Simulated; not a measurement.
# CuI3: from a guess to a relaxed structure, part 3 of 3

Where does this trial cell of CuI3 go when cell and atoms are let free?

DFT PBE, scalar-relativistic, plane waves, PAW.

## 4. Changing settings: occupations.method methfessel_paxton, occupations.width 0.05

Input file input.yaml:

```yaml
crystal:
  lattice:
    - [5.0723736437, 0.0, 0.0]
    - [0.0, 5.0723736437, 0.0]
    - [0.0, 0.0, 5.0723736437]
  atoms:
    - { symbol: Cu, position: [0.0, 0.0, 0.0] }
    - { symbol: I, position: [0.0, 0.5, 0.5] }
    - { symbol: I, position: [0.5, 0.0, 0.5] }
    - { symbol: I, position: [0.5, 0.5, 0.0] }
basis:
  ecutwfc: 420
kpoints:
  mp_grid: { grid: [8, 8, 8] }
hamiltonian:
  xc: pbe
scf:
  occupations: { method: methfessel_paxton, width: 0.05 }
output:
  forces: true
  eigenvalues: true
  stress: true
```

Command:

```sh
$ dft run input.yaml --threads 1 --pin off --max-ram 2048MiB --backend cpu --events-out ev --progress --plain --runs-dir out
```

Standard output, shortened:

```text
Warning: RAYON_NUM_THREADS=1 ignored (pool sized by the plan → 1); use --threads N
[...]
Pseudopotentials: kind: paw
Pseudopotential: Cu, paw, valence charge 19, recommended cutoff 420 eV (normal), Cu.paw
Pseudopotential: I, paw, valence charge 17, recommended cutoff 420 eV (normal), I.paw
Functional definition: PBE
[...]
Crystal: 4 atoms, lattice volume = 130.507 Å³
[...]
--- Forces (eV/Å), atoms counted from 1 ---
  atom   1  Cu    -0.00000000    -0.00000000     0.00000000
  atom   2  I      0.00000000    -0.00000000    -0.00000000
  atom   3  I     -0.00000000    -0.00000000    -0.00000000
  atom   4  I      0.00000000    -0.00000000    -0.00000000
[...]
--- Stress (GPa, compression-positive) ---
       -0.079092       0.000000       0.000000
        0.000000      -0.079092      -0.000000
        0.000000       0.000000      -0.079092
  P = ⅓ Tr σ = -0.0791 GPa (-0.791 kbar)
--- Band table (eV; the first three rows and the last of 35) ---
[...]
```

Wall time 13 s (1 thread of Arm Neoverse V1, shared host); peak memory 0.45 GiB.

| run | ending | energy change | pressure (GPa) | gap (eV) | force (eV/Å) | cycles | time |
| --- | --- | --- | --- | --- | --- | --- | --- |
| step 3 | converged | 0 | 0.0 | 0.00 | 0.00 | - | 1.9 min |
| variant | converged | -0.2 meV/atom (σ→0) | -0.1 | 0.00 | 0.00 | 8 | 13 s |

Changing the smearing leaves the energy as it was (-0.2 meV/atom).

## 5. Relaxing again on a mesh for the new cell

Input file input.yaml:

```yaml
crystal:
  lattice:
    - [5.0723736437, 0.0, 0.0]
    - [0.0, 5.0723736437, 0.0]
    - [0.0, 0.0, 5.0723736437]
  atoms:
    - { symbol: Cu, position: [0.0, 0.0, 0.0] }
    - { symbol: I, position: [0.0, 0.5, 0.5] }
    - { symbol: I, position: [0.5, 0.0, 0.5] }
    - { symbol: I, position: [0.5, 0.5, 0.0] }
basis:
  ecutwfc: 420
kpoints:
  mp_grid: { grid: [10, 10, 10] }
hamiltonian:
  xc: pbe
scf:
  occupations: { method: gaussian, width: 0.1 }
output:
  forces: true
  stress: true
  eigenvalues: true
relax:
  adjacent_minimum: "off"
  f_tol: 0.01
  max_steps: 80
  cell: { stress_tol: 0.05 }
```

Command:

```sh
$ dft run input.yaml --threads 1 --pin off --max-ram 2048MiB --backend cpu --events-out ev --progress --plain --runs-dir out
```

Standard output, shortened:

```text
Warning: RAYON_NUM_THREADS=1 ignored (pool sized by the plan → 1); use --threads N
[...]
[... 4 set-up lines as earlier in the session ...]
[...]
Crystal: 4 atoms, lattice volume = 130.507 Å³
[...]
--- Relaxed structure (1 steps of the walk, 1 accepted, 1 SCFs on fresh bases) ---
  F+E_penalty+E_count = -29160.79888560 eV   max|allowed force component| = 3.487e-29 eV/Å   (the final SCF, on the basis selected at the relaxed cell)
  cell:  # Å, volume = 130.5070 Å³
    - [5.0723736437, 0.0, 0.0]
    - [0.0, 5.0723736437, 0.0]
    - [0.0, 0.0, 5.0723736437]
  atoms:
    - { symbol: Cu, position: [0.0, 0.0, 0.0] }
    - { symbol: I, position: [0.0, 0.5, 0.5] }
    - { symbol: I, position: [0.5, 0.0, 0.5] }
    - { symbol: I, position: [0.5, 0.5, 0.0] }
```

It took 45 s on 1 thread of Arm Neoverse V1, shared host; peak memory 0.52 GiB.

The steps of the relaxation:

| step | E - E(step 1) (eV/cell) | largest force component (eV/Å) | pressure (GPa) | volume (Å³) |
| --- | --- | --- | --- | --- |
| 1 | 0.0000 | 0.0000 | 0.02 | 130.51 |
| 2 | 0.0000 | 0.0000 | 0.02 | 130.51 |

Step 1 is the start. Step 2 repeats the geometry before it on a plane-wave basis chosen anew for that cell, so its energy need not be comparable with the rows above.

|  | before | after | change |
| --- | --- | --- | --- |
| a (Å) | 5.072 | 5.072 | 0.0 % |
| b (Å) | 5.072 | 5.072 | 0.0 % |
| c (Å) | 5.072 | 5.072 | 0.0 % |
| volume (Å³/atom) | 32.63 | 32.63 | 0.0 % |
| shortest distance (Å) | 3.587 | 3.587 | 0.0 % |
| space group (0.01 Å) | Pm-3m | Pm-3m | same |

Forces and stress were held to the start's 48 operations: a distortion of lower symmetry was not tested.

## 6. Variant: mp_grid.shift [0.5, 0.5, 0.5]

input.yaml: that of step 5 with these lines changed.

```diff
@@ -13,3 +13,3 @@
 kpoints:
-  mp_grid: { grid: [10, 10, 10] }
+  mp_grid: { grid: [10, 10, 10], shift: [0.5, 0.5, 0.5] }
 hamiltonian:
@@ -20,8 +20,3 @@
   forces: true
+  eigenvalues: true
   stress: true
-  eigenvalues: true
-relax:
-  adjacent_minimum: "off"
-  f_tol: 0.01
-  max_steps: 80
-  cell: { stress_tol: 0.05 }
```

Command:

```sh
$ dft run input.yaml --threads 1 --pin off --max-ram 2048MiB --backend cpu --events-out ev --progress --plain --runs-dir out
```

Standard output, shortened:

```text
Warning: RAYON_NUM_THREADS=1 ignored (pool sized by the plan → 1); use --threads N
[...]
[... 4 set-up lines as earlier in the session ...]
[...]
Crystal: 4 atoms, lattice volume = 130.507 Å³
[...]
--- Forces (eV/Å), atoms counted from 1 ---
  atom   1  Cu    -0.00000000    -0.00000000    -0.00000000
  atom   2  I      0.00000000    -0.00000000    -0.00000000
  atom   3  I     -0.00000000    -0.00000000    -0.00000000
  atom   4  I      0.00000000     0.00000000     0.00000000
[...]
--- Stress (GPa, compression-positive) ---
       -0.001504      -0.000000       0.000000
        0.000000      -0.001504       0.000000
        0.000000       0.000000      -0.001504
  P = ⅓ Tr σ = -0.0015 GPa (-0.015 kbar)
--- Band table (eV; the first three rows and the last of 35) ---
[...]
```

Run time: 14 s. Hardware: 1 thread of Arm Neoverse V1, shared host; peak memory 0.45 GiB.

| run | ending | energy change | pressure (GPa) | gap (eV) | force (eV/Å) | cycles | time |
| --- | --- | --- | --- | --- | --- | --- | --- |
| step 5 | converged | 0 | 0.0 | 0.00 | 0.00 | - | 45 s |
| variant | converged | -0.4 meV/atom | 0.0 | 0.00 | 0.00 | 8 | 14 s |

Changing the k-point mesh hardly moves the energy: -0.4 meV/atom.

## 7. Summary of results

What follows sums up all 3 parts. Changes of volume or cell count from the first structure of part 1.

```
                              quantity                                                                      value
symmetry at the end (tolerance 0.05 Å)                                                space group Pm-3m (No. 221)
                     conventional cell  a = 5.072 Å, b = 5.072 Å, c = 5.072 Å, α = 90.00°, β = 90.00°, γ = 90.00°
                                volume                                                              32.63 Å³/atom
              energy over the elements                                                              +0.78 eV/atom
                       gap on the mesh                                                               none (metal)
```

**Reading.** The space group Pm-3m (No. 221) is kept, and the volume per atom shrinks by 18.8 % from the first guess. The formation energy is positive, so the separate elements lie lower. No finished test with a distortion of lower symmetry is shown, so the end may be a saddle point. Spin-orbit coupling is left out for I. Other magnetic orders were not searched.
